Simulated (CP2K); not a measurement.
# C2H5FTe (SMILES FCC[TeH]): PM3

What is the energy change on altering one bond length of C2H5FTe at PM3? 

Program for the calculation: CP2K 2026.2.

1 further run of the same task is left out (set aside as unsound or not needed).

## 1. Starting point

C2H5FTe has 9 atoms, charge 0, and is taken as a singlet. As SMILES, `FCC[TeH]`. Geometry: a GFN2-xTB relaxation, a rough one for these elements and not checked as a minimum. This is one conformer, not always the lowest.

Bond lengths: F1–C2 1.378 Å, C2–C3 1.506 Å, C3–Te4 2.161 Å, C2–H5 1.094 Å, C2–H6 1.095 Å, C3–H7 1.086 Å, C3–H8 1.086 Å, Te4–H9 1.644 Å. Some angles: F1–C2–C3 110.2°, C2–C3–Te4 111.2°, F1–C2–H5 106.6°, F1–C2–H6 106.5°, C3–C2–H5 111.8°, C3–C2–H6 111.6°, C2–C3–H7 110.2°, C2–C3–H8 110.5°, Te4–C3–H7 106.5°, Te4–C3–H8 109.9°.

## 2. The energy at PM3

The input, qs.inp:

```
&GLOBAL
  PROJECT qs
  RUN_TYPE ENERGY
  PRINT_LEVEL MEDIUM
&END GLOBAL
&FORCE_EVAL
  METHOD QUICKSTEP
  &DFT
    &QS
      METHOD PM3
      EPS_DEFAULT 1.0E-10
      &SE
        &COULOMB
          CUTOFF [angstrom] 50
          RC_RANGE [angstrom] 0
        &END COULOMB
        &EXCHANGE
          CUTOFF [angstrom] 50
          RC_RANGE [angstrom] 0
        &END EXCHANGE
      &END SE
    &END QS
    &POISSON
      PERIODIC NONE
      POISSON_SOLVER ANALYTIC
    &END POISSON
    &SCF
      SCF_GUESS ATOMIC
      EPS_SCF 1.0E-07
      MAX_SCF 100
      ADDED_MOS 2
      &DIAGONALIZATION
        ALGORITHM STANDARD
      &END DIAGONALIZATION
      &MIXING
        METHOD DIRECT_P_MIXING
        ALPHA 0.4
      &END MIXING
    &END SCF
    &PRINT
      &MOMENTS
        PERIODIC F
        REFERENCE COM
        MAX_MOMENT 1
      &END MOMENTS
      &MO ON
        ENERGIES T
        OCCUPATION_NUMBERS T
        NDIGITS 6
        &EACH
          QS_SCF 0
        &END EACH
        ADD_LAST NUMERIC
      &END MO
      &HIRSHFELD OFF
      &END HIRSHFELD
    &END PRINT
  &END DFT
  &SUBSYS
    &CELL
      ABC 14 12.7 13.4
      PERIODIC NONE
    &END CELL
    &COORD
      F      4.985390     6.328075     7.708570
      C      6.042850     6.602205     6.869420
      C      7.326450     6.083225     7.462320
      Te     9.014610     6.539525     6.193240
      H      6.064600     7.688585     6.739070
      H      5.814850     6.118635     5.914220
      H      7.520120     6.562865     8.416980
      H      7.264480     5.011415     7.622710
      H      8.444640     5.584445     4.983020
    &END COORD
  &END SUBSYS
&END FORCE_EVAL
```

Command:

```
$ OMP_NUM_THREADS=1 cp2k.psmp -i qs.inp > qs.out 2>&1
```

Log, cut to the lines that bear on the results:

```text
CP2K| version string:                                       CP2K version 2026.2
[...]
 GLOBAL| Method name                                                        CP2K
[...]
 GLOBAL| Run type                                                         ENERGY
[...]
                             - Atoms:                                          9
[...]
                             - Spherical basis functions:                     21
[...]
 Number of electrons:                                                         26
[...]
     1 P_Mix/Diag. 0.40E+00    0.0     0.83096584       -29.1474898912 -2.91E+01
[...]
    24 DIIS/Diag.  0.11E-06    0.0     0.00000007       -33.9494735625 -9.24E-14
  *** SCF run converged in    24 steps ***
  Core-core repulsion energy [eV]:                           1539.03530291343395
  Core Hamiltonian energy [eV]:                             -1501.35044663181952
  Two-electron integral energy [eV]:                        -1922.99402623929382
  Electronic energy [eV]:                                   -2462.84745975146643
  Total energy [eV]:                                         -923.81215683803237
  Atomic reference energy [eV]:                               922.41322537499207
  Heat of formation [kcal/mol]:                               -32.26012847295355
[...]
 SE_DIPOLE| Moment [Debye]         -1.74238275      -0.55836166       0.85195769
 SE_DIPOLE| Derivative [a.u.]       0.00000000       0.00000000       0.00000000
 ENERGY| Total FORCE_EVAL ( QS ) energy [hartree]            -33.949473562530692
[...]
```

Wall time 0.47 s (1 thread of Arm Neoverse N1, shared host); peak memory 0.14 GiB.

## 3. The distorted shape

The input, molecule.inp:

```
&GLOBAL
    PROJECT molecule
    RUN_TYPE ENERGY
    PRINT_LEVEL MEDIUM
&END GLOBAL
&FORCE_EVAL
    METHOD QS
    &DFT
        CHARGE 0
        MULTIPLICITY 1
        &QS
            METHOD PM3
            EPS_DEFAULT 1.0E-10
            &SE
                &COULOMB
                    CUTOFF [angstrom] 50
                    RC_RANGE [angstrom] 0
                &END COULOMB
                &EXCHANGE
                    CUTOFF [angstrom] 50
                    RC_RANGE [angstrom] 0
                &END EXCHANGE
            &END SE
        &END QS
        &POISSON
            PERIODIC NONE
            POISSON_SOLVER ANALYTIC
        &END POISSON
        &SCF
            SCF_GUESS ATOMIC
            EPS_SCF 1.0E-07
            MAX_SCF 100
            ADDED_MOS 2
            &DIAGONALIZATION
                ALGORITHM STANDARD
            &END DIAGONALIZATION
            &MIXING
                METHOD DIRECT_P_MIXING
                ALPHA 0.4
            &END MIXING
        &END SCF
        &PRINT
            &MOMENTS
                PERIODIC F
                REFERENCE COM
                MAX_MOMENT 1
            &END MOMENTS
            &MO ON
                ENERGIES T
                OCCUPATION_NUMBERS T
                NDIGITS 6
                &EACH
                    QS_SCF 0
                &END EACH
                ADD_LAST NUMERIC
            &END MO
            &HIRSHFELD OFF
            &END HIRSHFELD
        &END PRINT
    &END DFT
    &SUBSYS
        &CELL
            ABC [angstrom] 14.3 12.8 13.4
            PERIODIC NONE
        &END CELL
        &COORD
            F      5.007024     6.429976     7.589984
            C      6.064484     6.704106     6.750834
            C      7.604816     6.081324     7.462320
            Te     9.292976     6.537625     6.193240
            H      6.086234     7.790486     6.620484
            H      5.836484     6.220536     5.795634
            H      7.798486     6.560965     8.416980
            H      7.542846     5.009514     7.622710
            H      8.723006     5.582544     4.983020
        &END COORD
    &END SUBSYS
&END FORCE_EVAL
```

Command:

```
$ OMP_NUM_THREADS=1 cp2k.psmp molecule.inp > molecule.out
```

Log, cut to the lines that bear on the results:

```text
CP2K| version string:                                       CP2K version 2026.2
[...]
 GLOBAL| Method name                                                        CP2K
[...]
 GLOBAL| Run type                                                         ENERGY
[...]
                             - Atoms:                                          9
[...]
                             - Spherical basis functions:                     21
[...]
 Number of electrons:                                                         26
[...]
     1 P_Mix/Diag. 0.40E+00    0.0     0.82796906       -29.2582052790 -2.93E+01
[...]
    24 DIIS/Diag.  0.60E-07    0.0     0.00000006       -33.9160624875 -7.11E-15
  *** SCF run converged in    24 steps ***
  Core-core repulsion energy [eV]:                           1479.22656540061143
  Core Hamiltonian energy [eV]:                             -1497.25849332570715
  Two-electron integral energy [eV]:                        -1809.74213465061598
  Electronic energy [eV]:                                   -2402.12956065101525
  Total energy [eV]:                                         -922.90299525040371
  Atomic reference energy [eV]:                               922.41322537499207
  Heat of formation [kcal/mol]:                               -11.29436253340259
[...]
 SE_DIPOLE| Moment [Debye]         -1.51052095      -0.55841326       0.77988914
 SE_DIPOLE| Derivative [a.u.]       0.00000000       0.00000000       0.00000000
 ENERGY| Total FORCE_EVAL ( QS ) energy [hartree]            -33.916062487503368
[...]
```

Run time: 0.49 s. Hardware: 1 thread of Arm Neoverse N1, shared host; peak memory 0.14 GiB.

## 4. Results

At PM3:

```
                                                         quantity           value
                                        first shape: total energy    -33.94947 Eh
                                       first shape: dipole moment          2.02 D
                                         first shape: HOMO energy        -8.94 eV
                                         first shape: LUMO energy        -1.31 eV
                                       first shape: HOMO–LUMO gap         7.63 eV
                                   first shape: heat of formation  -32.3 kcal/mol
                                    distorted shape: total energy    -33.91606 Eh
                                   distorted shape: dipole moment          1.79 D
                                     distorted shape: HOMO energy        -8.89 eV
                                     distorted shape: LUMO energy        -1.18 eV
                                   distorted shape: HOMO–LUMO gap         7.71 eV
                               distorted shape: heat of formation  -11.3 kcal/mol
energy change with the C2–C3 bond stretched from 1.506 to 1.807 Å        0.909 eV
```

In words: With the C2–C3 bond stretched from 1.506 to 1.807 Å the energy rises by 0.91 eV (21.0 kcal/mol). The first shape isn't relaxed at this level, so the change isn't measured from a minimum.
